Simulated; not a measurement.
# SnGeTe2: a closer look at a trial structure, part 2 of 3

The task, for SnGeTe2: see whether it has a gap, which orbitals make up the states near it and how charge is shared, tighten the relaxation, compute its phonons and get the carriers' masses.

DFT PBE, scalar-relativistic, plane waves, PAW. The steps go on from the part before.

### Step 3. Tight relaxation for the response runs, on the response runs' mesh and smearing

The input, input.yaml:

```yaml
crystal:
  lattice:
    - [4.5427700033, 0.0, -0.0112513938]
    - [0.0, 4.3736469914, 0.0]
    - [-0.2394492422, 0.0, 6.3134509458]
  atoms:
    - { symbol: Sn, position: [0.5077524531, 0.0, 0.4947059334] }
    - { symbol: Ge, position: [0.0484992954, 0.5, 0.973975142] }
    - { symbol: Te, position: [0.9819426031, 0.5, 0.523815456] }
    - { symbol: Te, position: [0.4618056486, 0.0, 0.0075034687] }
basis:
  ecutwfc: 420
kpoints:
  mp_grid: { grid: [8, 8, 6] }
hamiltonian:
  xc: pbe
scf:
  occupations: { method: gaussian, width: 0.01 }
output:
  forces: true
  stress: true
  eigenvalues: true
relax:
  adjacent_minimum: "off"
  f_tol: 0.001
  max_steps: 60
  cell: { stress_tol: 0.01 }
```

Command:

```sh
> dft run input.yaml --threads 1 --pin off --max-ram 3072MiB --backend cpu --events-out ev --progress --plain --runs-dir out
```

What it wrote:

```text
Warning: RAYON_NUM_THREADS=1 ignored (pool sized by the plan → 1); use --threads N
Engine: dft, aarch64-unknown-linux-gnu
Pseudopotentials: kind: paw
Pseudopotential: Sn, paw, valence charge 14, recommended cutoff 420 eV (normal), Sn.paw
Pseudopotential: Ge, paw, valence charge 14, recommended cutoff 420 eV (normal), Ge.paw
Pseudopotential: Te, paw, valence charge 16, recommended cutoff 420 eV (normal), Te.paw
Functional definition: PBE
  parameter kappa = 0.804
  parameter beta = 0.06672455060314922
  exchange = pbe_x(kappa = kappa, mu = beta*pi^2/3)
  correlation = pbe_c(beta = beta)
Crystal: 4 atoms, lattice volume = 125.427 Å³
Basis set: ecut = 420 eV, 2483 PW (Γ), exchange–correlation on 64×60×90 points (8 copies of the dense FFT grid, shifted against one another)
Bands: 36, of which v1, the nominal top of the filled ones, is band 30 counted from 1 (29 counted from 0)
Symmetry: 2 space group operations
Space group: Pm (ITA 6), of the structure as read, at distance tolerance 5.0e-5 Å
k-points: 130 of 384 (time reversal used)
Non-local potential: Sn, projectors of the file, l = 0: 2, l = 1: 2, l = 2: 2, l = 3: 2
Non-local potential: Ge, projectors of the file, l = 0: 2, l = 1: 2, l = 2: 3, l = 3: 1
Non-local potential: Te, projectors of the file, l = 0: 2, l = 1: 2, l = 2: 2, l = 3: 2
PAW form: soft (Blöchl's): semilocal exchange-correlation on the pseudo side does not see the compensation charge
PAW one-centre angular grid: Sn, 590 points (default); XC on 64 Gauss nodes
PAW one-centre angular grid: Ge, 590 points (default); XC on 64 Gauss nodes
PAW one-centre angular grid: Te, 590 points (default); XC on 64 Gauss nodes
Initial density: superposition of atomic densities (neutral atoms: chi_scale 0, normalization atom), corrected by the library's trained network
Initial wavefunctions: pseudopotential atomic-orbital guess
Functional: x = pbe(κ = 0.804, μ = 0.2195149727645171), c = pbe(β = 0.06672455060314922)
SCF iter   1: F=—  HF=-24279.799050 eV  |F-HF|=—  |Δ(HF+E_count)|=         —  Δρ=1.32e-3  dr2=3.58e-3  ethr=1.77e-3  ⟨swp⟩=7.9  Hψ=20426  notcnv=0
preconditioner: auto → Resta (q_TF=auto, 2.413 Å⁻¹)  ε∞=4.5  [insulator: Δε(μ)=0.152 eV  Ē_g=7.938 eV  σ=0.010 eV  W_gap=1.00  n_scr=30 (ndim 8)  ℏωp=14.8 eV  f_vac=0.016  D(μ)=0.00/eV (n_scr^D=0)  ε∞_Penn≈4.5]
SCF iter   2: F=—  HF=-24279.796521 eV  |F-HF|=—  |Δ(HF+E_count)|=   2.53e-3  Δρ=7.03e-4  dr2=7.36e-4  ethr=5.96e-6  ⟨swp⟩=2.8  Hψ=10479  notcnv=0  defer=202
SCF iter   3: F=—  HF=-24279.796605 eV  |F-HF|=—  |Δ(HF+E_count)|=   8.38e-5  Δρ=2.27e-4  dr2=6.25e-5  ethr=1.23e-6  ⟨swp⟩=2.0  Hψ=7033  notcnv=0  defer=202
SCF iter   4: F=—  HF=-24279.796606 eV  |F-HF|=—  |Δ(HF+E_count)|=   1.70e-6  Δρ=9.84e-5  dr2=1.22e-5  ethr=1.04e-7  ⟨swp⟩=2.0  Hψ=7073  notcnv=0  defer=202
SCF iter   5: F=—  HF=-24279.796613 eV  |F-HF|=—  |Δ(HF+E_count)|=   6.24e-6  Δρ=2.63e-5  dr2=1.03e-6  ethr=2.04e-8  ⟨swp⟩=2.0  Hψ=8378  notcnv=0  defer=202
SCF iter   6: F=—  HF=-24279.796613 eV  |F-HF|=—  |Δ(HF+E_count)|=   1.52e-7  Δρ=1.16e-5  dr2=1.89e-7  ethr=1.71e-9  ⟨swp⟩=2.0  Hψ=7068  notcnv=0  defer=202
SCF iter   7: F=-24279.796613 eV  HF=-24279.796613 eV  |F-HF|=1.67e-8  |Δ(HF+E_count)|=   1.07e-7  Δρ=3.04e-6  dr2=1.56e-8  ethr=1.67e-10  ⟨swp⟩=9.6  Hψ=19942  notcnv=0
SCF 1 converged in 7 iterations: F = -24279.796613 eV  dr2 = 1.56e-8
relax step   1: F+E_penalty+E_count = -24279.79661265 eV  Δ(F+E_penalty+E_count) = +0.000e0 eV  max|allowed force component| = 6.275e-3 eV/Å  Δτ_max = 0.0000 Å  P = -0.008 GPa  Ω = 125.427 Å³  (7 SCF iters, dr2 threshold 1.00e-7 eV, accepted)
Crystal: 4 atoms, lattice volume = 125.417 Å³
Initial density: handed on by an earlier stage of this run
Initial wavefunctions: those handed on with the density
iter 1 solved again at ethr=8.86e-9 eV; its pass at ethr=3.10e-3 eV (dr2=5.32e-6 eV) is discarded
SCF iter   1: F=—  HF=-24279.796644 eV  |F-HF|=—  |Δ(HF+E_count)|=         —  Δρ=5.22e-5  dr2=5.39e-6  ethr=8.86e-9  ⟨swp⟩=3.0  Hψ=24155  notcnv=0
preconditioner: auto → Resta (q_TF=auto, 2.413 Å⁻¹)  ε∞=4.5  [insulator: Δε(μ)=0.164 eV  Ē_g=7.941 eV  σ=0.010 eV  W_gap=1.00  n_scr=30 (ndim 8)  ℏωp=14.8 eV  f_vac=0.016  D(μ)=0.00/eV (n_scr^D=0)  ε∞_Penn≈4.5]
SCF iter   2: F=—  HF=-24279.796636 eV  |F-HF|=—  |Δ(HF+E_count)|=   7.64e-6  Δρ=2.88e-5  dr2=1.29e-6  ethr=8.86e-9  ⟨swp⟩=1.8  Hψ=4892  notcnv=0
SCF iter   3: F=—  HF=-24279.796636 eV  |F-HF|=—  |Δ(HF+E_count)|=   1.41e-7  Δρ=7.85e-6  dr2=9.52e-8  ethr=2.16e-9  ⟨swp⟩=2.0  Hψ=7176  notcnv=0
SCF iter   4: F=—  HF=-24279.796636 eV  |F-HF|=—  |Δ(HF+E_count)|=   1.41e-8  Δρ=2.58e-6  dr2=1.09e-8  ethr=1.59e-10  ⟨swp⟩=2.0  Hψ=7276  notcnv=0
SCF iter   5: F=-24279.796636 eV  HF=-24279.796636 eV  |F-HF|=6.44e-10  |Δ(HF+E_count)|=  4.95e-10  Δρ=8.80e-7  dr2=1.15e-9  ethr=4.10e-12  ⟨swp⟩=5.3  Hψ=17351  notcnv=0
SCF 2 converged in 5 iterations: F = -24279.796636 eV  dr2 = 1.15e-9
relax step   2: F+E_penalty+E_count = -24279.79663579 eV  Δ(F+E_penalty+E_count) = -2.313e-5 eV  max|allowed force component| = 2.988e-3 eV/Å  Δτ_max = 0.0019 Å  P = +0.008 GPa  Ω = 125.417 Å³  energy of the carried Pulay correction = +1.593e-6 eV  (5 SCF iters, dr2 threshold 2.46e-9 eV, accepted)
Crystal: 4 atoms, lattice volume = 125.465 Å³
iter 1 solved again at ethr=4.81e-9 eV; its pass at ethr=3.10e-3 eV (dr2=2.89e-6 eV) is discarded
SCF iter   1: F=—  HF=-24279.796647 eV  |F-HF|=—  |Δ(HF+E_count)|=         —  Δρ=4.27e-5  dr2=2.62e-6  ethr=4.81e-9  ⟨swp⟩=3.0  Hψ=24345  notcnv=0
preconditioner: auto → Resta (q_TF=auto, 2.413 Å⁻¹)  ε∞=4.5  [insulator: Δε(μ)=0.169 eV  Ē_g=7.940 eV  σ=0.010 eV  W_gap=1.00  n_scr=30 (ndim 8)  ℏωp=14.8 eV  f_vac=0.016  D(μ)=0.00/eV (n_scr^D=0)  ε∞_Penn≈4.5]
SCF iter   2: F=—  HF=-24279.796639 eV  |F-HF|=—  |Δ(HF+E_count)|=   7.58e-6  Δρ=2.50e-5  dr2=8.19e-7  ethr=4.36e-9  ⟨swp⟩=1.1  Hψ=4697  notcnv=0
SCF iter   3: F=—  HF=-24279.796639 eV  |F-HF|=—  |Δ(HF+E_count)|=   5.24e-9  Δρ=4.38e-6  dr2=2.97e-8  ethr=1.36e-9  ⟨swp⟩=2.3  Hψ=6043  notcnv=0
SCF iter   4: F=—  HF=-24279.796639 eV  |F-HF|=—  |Δ(HF+E_count)|=   1.37e-9  Δρ=1.58e-6  dr2=3.39e-9  ethr=4.96e-11  ⟨swp⟩=2.0  Hψ=7955  notcnv=0
SCF iter   5: F=-24279.796639 eV  HF=-24279.796639 eV  |F-HF|=2.47e-10  |Δ(HF+E_count)|=  4.44e-10  Δρ=6.39e-7  dr2=5.14e-10  ethr=1.31e-12  ⟨swp⟩=5.5  Hψ=17842  notcnv=0
SCF 3 converged in 5 iterations: F = -24279.796639 eV  dr2 = 5.14e-10
relax step   3: F+E_penalty+E_count = -24279.79663925 eV  Δ(F+E_penalty+E_count) = -3.469e-6 eV  max|allowed force component| = 1.921e-3 eV/Å  Δτ_max = 0.0012 Å  P = +0.002 GPa  Ω = 125.465 Å³  energy of the carried Pulay correction = -6.019e-6 eV  (5 SCF iters, dr2 threshold 7.84e-10 eV, accepted)
Crystal: 4 atoms, lattice volume = 125.481 Å³
iter 1 solved again at ethr=2.41e-9 eV; its pass at ethr=3.10e-3 eV (dr2=1.44e-6 eV) is discarded
SCF iter   1: F=—  HF=-24279.796647 eV  |F-HF|=—  |Δ(HF+E_count)|=         —  Δρ=3.55e-5  dr2=1.38e-6  ethr=2.41e-9  ⟨swp⟩=3.1  Hψ=24170  notcnv=0
SCF iter   2: F=—  HF=-24279.796640 eV  |F-HF|=—  |Δ(HF+E_count)|=   7.53e-6  Δρ=2.09e-5  dr2=4.48e-7  ethr=2.31e-9  ⟨swp⟩=1.0  Hψ=4680  notcnv=0
SCF iter   3: F=—  HF=-24279.796640 eV  |F-HF|=—  |Δ(HF+E_count)|=   2.43e-8  Δρ=3.46e-6  dr2=1.55e-8  ethr=7.47e-10  ⟨swp⟩=2.7  Hψ=6950  notcnv=0
SCF iter   4: F=—  HF=-24279.796640 eV  |F-HF|=—  |Δ(HF+E_count)|=  6.62e-10  Δρ=1.06e-6  dr2=1.48e-9  ethr=2.59e-11  ⟨swp⟩=2.1  Hψ=8349  notcnv=0
SCF iter   5: F=—  HF=-24279.796640 eV  |F-HF|=—  |Δ(HF+E_count)|=  1.46e-10  Δρ=4.44e-7  dr2=2.93e-10  ethr=1.00e-12  ⟨swp⟩=5.4  Hψ=17556  notcnv=0
SCF iter   6: F=-24279.796640 eV  HF=-24279.796640 eV  |F-HF|=2.55e-11  |Δ(HF+E_count)|=  1.96e-10  Δρ=1.36e-7  dr2=3.17e-11  ethr=1.00e-12  ⟨swp⟩=4.8  Hψ=15049  notcnv=0
SCF 4 converged in 6 iterations: F = -24279.796640 eV  dr2 = 3.17e-11
relax step   4: F+E_penalty+E_count = -24279.79663952 eV  Δ(F+E_penalty+E_count) = -2.704e-7 eV  max|allowed force component| = 9.675e-4 eV/Å  Δτ_max = 0.0013 Å  P = +0.003 GPa  Ω = 125.481 Å³  energy of the carried Pulay correction = -8.577e-6 eV  (6 SCF iters, dr2 threshold 2.31e-10 eV, accepted)
Initial wavefunctions: pseudopotential atomic-orbital guess (no wavefunctions were taken with the density)
iter 1 solved again at ethr=1.77e-7 eV; its pass at ethr=3.10e-3 eV (dr2=1.06e-4 eV) is discarded
SCF iter   1: F=—  HF=-24279.796522 eV  |F-HF|=—  |Δ(HF+E_count)|=         —  Δρ=7.35e-5  dr2=1.42e-7  ethr=1.77e-7  ⟨swp⟩=3.6  Hψ=32786  notcnv=0
SCF iter   2: F=—  HF=-24279.796613 eV  |F-HF|=—  |Δ(HF+E_count)|=   9.19e-5  Δρ=3.71e-5  dr2=3.59e-8  ethr=2.36e-10  ⟨swp⟩=2.8  Hψ=8768  notcnv=0
SCF iter   3: F=—  HF=-24279.796648 eV  |F-HF|=—  |Δ(HF+E_count)|=   3.42e-5  Δρ=1.16e-6  dr2=4.67e-10  ethr=5.98e-11  ⟨swp⟩=2.0  Hψ=5294  notcnv=0
SCF iter   4: F=—  HF=-24279.796648 eV  |F-HF|=—  |Δ(HF+E_count)|=   2.72e-8  Δρ=1.83e-7  dr2=4.31e-11  ethr=1.00e-12  ⟨swp⟩=2.1  Hψ=8537  notcnv=0
SCF iter   5: F=—  HF=-24279.796648 eV  |F-HF|=—  |Δ(HF+E_count)|=  5.82e-11  Δρ=6.44e-8  dr2=5.35e-12  ethr=1.00e-12  ⟨swp⟩=1.0  Hψ=4680  notcnv=0
SCF iter   6: F=-24279.796648 eV  HF=-24279.796648 eV  |F-HF|=3.64e-12  |Δ(HF+E_count)|=  3.64e-12  Δρ=1.47e-8  dr2=2.33e-13  ethr=1.00e-12  ⟨swp⟩=6.0  Hψ=19548  notcnv=0
SCF 5 converged in 6 iterations: F = -24279.796648 eV  dr2 = 2.33e-13
relax step   5: F+E_penalty+E_count = -24279.79664771 eV  Δ(F+E_penalty+E_count) = -8.186e-6 eV  max|allowed force component| = 9.703e-4 eV/Å  Δτ_max = 0.0000 Å  P = +0.003 GPa  Ω = 125.481 Å³  stress off target by 5.37e-3 GPa  SCF on the basis re-selected at this cell (its energy is not comparable with the rows above)  (6 SCF iters)
basis re-selected at this cell: Δ(F+E_penalty+E_count) = -8.186e-6 eV, ΔP = -0.000 GPa vs the last step (what re-selecting the basis moved, of the pressure what is left beyond the Pulay correction that the steps carried, after the strain that the cell walked since its last selection, with what the two solves' SCF thresholds leave and, on support functions, any second-order correction that the steps lacked; it is no measure of the basis error at this ecutwfc). This SCF's stress stands 5.37e-3 GPa from its target on what of the cell is left free (relax.cell.stress_tol is 1.00e-2 GPa) and its largest allowed force component is 9.70e-4 eV/Å (relax.f_tol is 1.00e-3 eV/Å): within both
SCF converged after 6 iterations
Free energy (F): -24279.796648 eV
Harris-Foulkes:  -24279.796648 eV  (|F-HF|=3.64e-12)
Internal energy: -24279.796648 eV  (E = F + TS)
E sigma→0 (E₀):  -24279.796648 eV
Fermi energy:    8.539647 eV
--- Per-component energies (eV) ---
  E_band       = -802.109372
  E_kinetic    = 653.866644
  E_local      = -5987.795571  (includes V_loc(G=0)·N_el)
  E_nonlocal   = -239.731933
  E_hartree    = 3276.333271
  E_xc         = -706.114819
  E_vxc        = -367.461393  (∫ρ·V_xc dr)
  E_paw        = -15472.629550  (= ΣΔE_a)
  E_vpaw       = -1413.653639  (= ΣTr[D̂ρ^β])
  E_aug_tail   = -0.000024  (compensation charges beyond the density's cutoff)
  E_ewald      = -5803.724665
  E_smearing   = -0.000000  (= −TS)
  E_closure    = 0.000000  (closes the sum)
  Σ components = -24279.796648   (vs F -24279.796648, Δ=0.00e0)
--- Forces (eV/Å), atoms counted from 1 ---
  atom   1  Sn    -0.00082706     0.00000000     0.00017152
  atom   2  Ge    -0.00035327     0.00000000     0.00066092
  atom   3  Te     0.00097027     0.00000000    -0.00014452
  atom   4  Te     0.00021004     0.00000000    -0.00068786
  max |Σ_I F_I| component: 6.05e-8 eV/Å
--- Stress (GPa, compression-positive) ---
        0.003053       0.000000      -0.001806
        0.000000       0.000721      -0.000000
       -0.001806      -0.000000       0.003966
  P = ⅓ Tr σ = 0.0026 GPa (0.026 kbar)
--- Band table (eV; the first three rows and the last of 130) ---
  k-point 0: bands = ["-28.4380", "-28.4359", "-28.4348", "-28.4290", "-28.4258", "-28.4219", "-28.4215", "-28.4158", "-28.4058", "-28.4026", "-16.5234", "-16.5226", "-16.5148", "-16.5113", "-16.5080", "-13.2215", "-13.2110", "-13.2093", "-13.2038", "-13.1999", "-4.1235", "-2.5696", "1.2321", "3.4982", "3.6712", "5.0734", "5.1423", "6.6365", "6.6541", "6.6785", "10.3534", "11.2442", "11.4887", "11.6925", "13.3304", "13.4254"]
  k-point 1: bands = ["-28.4380", "-28.4359", "-28.4348", "-28.4290", "-28.4258", "-28.4219", "-28.4214", "-28.4158", "-28.4058", "-28.4026", "-16.5234", "-16.5226", "-16.5148", "-16.5113", "-16.5080", "-13.2214", "-13.2110", "-13.2093", "-13.2038", "-13.1999", "-4.0503", "-2.7081", "1.2543", "3.2050", "4.0248", "5.1767", "5.2182", "6.4730", "6.5451", "7.1320", "10.3865", "10.6422", "11.5768", "11.6158", "13.1646", "13.1937"]
  k-point 2: bands = ["-28.4380", "-28.4359", "-28.4348", "-28.4290", "-28.4258", "-28.4219", "-28.4214", "-28.4158", "-28.4058", "-28.4026", "-16.5234", "-16.5226", "-16.5148", "-16.5113", "-16.5080", "-13.2212", "-13.2110", "-13.2092", "-13.2039", "-13.2000", "-3.8439", "-3.0381", "1.3684", "2.6694", "4.8367", "5.4314", "5.5262", "6.1663", "6.2233", "7.7387", "9.6236", "10.5751", "11.6629", "11.8106", "12.2996", "12.8006"]
  k-point 129: bands = ["-28.4378", "-28.4354", "-28.4351", "-28.4278", "-28.4261", "-28.4222", "-28.4203", "-28.4162", "-28.4053", "-28.4024", "-16.5246", "-16.5217", "-16.5137", "-16.5122", "-16.5074", "-13.2258", "-13.2123", "-13.2065", "-13.2015", "-13.1971", "-2.5266", "-2.4544", "0.3318", "1.3576", "3.8573", "3.8658", "4.2930", "4.3048", "7.3394", "7.8875", "9.6132", "9.6529", "13.0052", "13.0287", "13.2024", "13.3470"]
--- Relaxed structure (4 steps of the walk, 4 accepted, 1 SCFs on fresh bases) ---
  F+E_penalty+E_count = -24279.79664771 eV   max|allowed force component| = 9.703e-4 eV/Å   (the final SCF, on the basis selected at the relaxed cell)
  cell:  # Å, volume = 125.4812 Å³
    - [4.542270004949485, 3.659041959568698e-20, -0.01565590886648721]
    - [3.639272420825189e-20, 4.373811067932863, 4.701815070126199e-19]
    - [-0.24553565088838883, 6.767244077386822e-19, 6.316900364549727]
  atoms:
    - { symbol: Sn, position: [0.5081639887512487, -4.880741881558222e-20, 0.4944836617777748] }
    - { symbol: Ge, position: [0.048372080712014084, 0.5, 0.9735479674122428] }
    - { symbol: Te, position: [0.9817292141619238, 0.5, 0.5241540506241921] }
    - { symbol: Te, position: [0.4617347165748128, 1.0068993561222193e-20, 0.007814320285790296] }
```

Run time: 3.8 min. Hardware: 1 thread of Arm Neoverse V2, shared host; peak memory 0.69 GiB.

The steps of the relaxation:

| step | E - E(step 1) (eV/cell) | largest force component (eV/Å) | pressure (GPa) | volume (Å³) |
| --- | --- | --- | --- | --- |
| 1 | 0.0000 | 0.0063 | -0.01 | 125.43 |
| 2 | 0.0000 | 0.0030 | 0.01 | 125.42 |
| 3 | 0.0000 | 0.0019 | 0.00 | 125.47 |
| 4 | 0.0000 | 0.0010 | 0.00 | 125.48 |
| 5 | 0.0000 | 0.0010 | 0.00 | 125.48 |

Step 1 is the start. Step 5 repeats the geometry before it on a plane-wave basis chosen anew for that cell, so its energy need not be comparable with the rows above.

|  | before | after | change |
| --- | --- | --- | --- |
| a (Å) | 4.543 | 4.542 | 0.0 % |
| b (Å) | 4.374 | 4.374 | 0.0 % |
| c (Å) | 6.318 | 6.322 | +0.1 % |
| β (°) | 92.31 | 92.42 | +0.1 % |
| volume (Å³/atom) | 31.36 | 31.37 | 0.0 % |
| shortest distance (Å) | 2.848 | 2.844 | -0.1 % |
| space group (0.01 Å) | Pm | Pm | same |

Forces and stress were held to the start's 2 operations: a distortion of lower symmetry was not tested.

(Continued in part 3 of 3.)
